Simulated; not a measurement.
# LiIn3: the cost of one run

Computed with an electronic-structure code (DFT PBE, scalar-relativistic, plane waves, PAW, unless a step's input says otherwise).

## 1. Starting point

The structure is cubic, space group Pm-3m (No. 221). Conventional cell: a = 4.493 Å, b = 4.493 Å, c = 4.493 Å, α = 90.00°, β = 90.00°, γ = 90.00°. Around Li (site symmetry m-3m) lie 12 In at 3.18 Å. In (site symmetry 4/mmm) has 4 Li at 3.18 Å and 8 In at 3.18 Å as nearest neighbours.

Structure file:

```cif
data_structure
_symmetry_space_group_name_H-M 'P 1'
_symmetry_Int_Tables_number 1
_cell_length_a 4.4928
_cell_length_b 4.4928
_cell_length_c 4.4928
_cell_angle_alpha 90.000
_cell_angle_beta 90.000
_cell_angle_gamma 90.000
_cell_volume 90.69
loop_
_atom_site_label
_atom_site_type_symbol
_atom_site_fract_x
_atom_site_fract_y
_atom_site_fract_z
_atom_site_occupancy
Li1 Li 0.50000 0.50000 0.50000 1
In1 In 0.50000 0.00000 0.00000 1
In2 In 0.00000 0.50000 0.00000 1
In3 In 0.00000 0.00000 0.50000 1
```

The structure comes from the Materials Project (structure only).

## 2. A distortion that keeps the symmetry

Against the listed cell: strain xx, yy, zz, yz, xz, xy = +2.0, +2.0, +2.0, +0.0, +0.0, +0.0 %.

input.yaml

```yaml
crystal:
  lattice:
    - [4.5827518469, 0.0, 0.0]
    - [0.0, 4.5827518469, 0.0]
    - [0.0, 0.0, 4.5827518469]
  atoms:
    - { symbol: Li, position: [0.5, 0.5, 0.5] }
    - { symbol: In, position: [0.5, 0.0, 0.0] }
    - { symbol: In, position: [0.0, 0.5, 0.0] }
    - { symbol: In, position: [0.0, 0.0, 0.5] }
basis:
  ecutwfc: 420
kpoints:
  mp_grid: { grid: [10, 10, 10] }
hamiltonian:
  xc: pbe
scf:
  occupations: { method: gaussian, width: 0.1 }
output:
  forces: true
  stress: true
  eigenvalues: true
  write_density: true
  write_potential: true
  elf: true
  volumetric_format: npy
```

Run with:

```console
$ dft run input.yaml --threads 1 --pin off --max-ram 1331MiB --backend cpu --events-out ev --progress --plain --runs-dir out
```

What time and memory should one allow on 1 thread of an x86-64 CPU, shared host?

About 5.7 s, with a peak of 0.45 GiB.
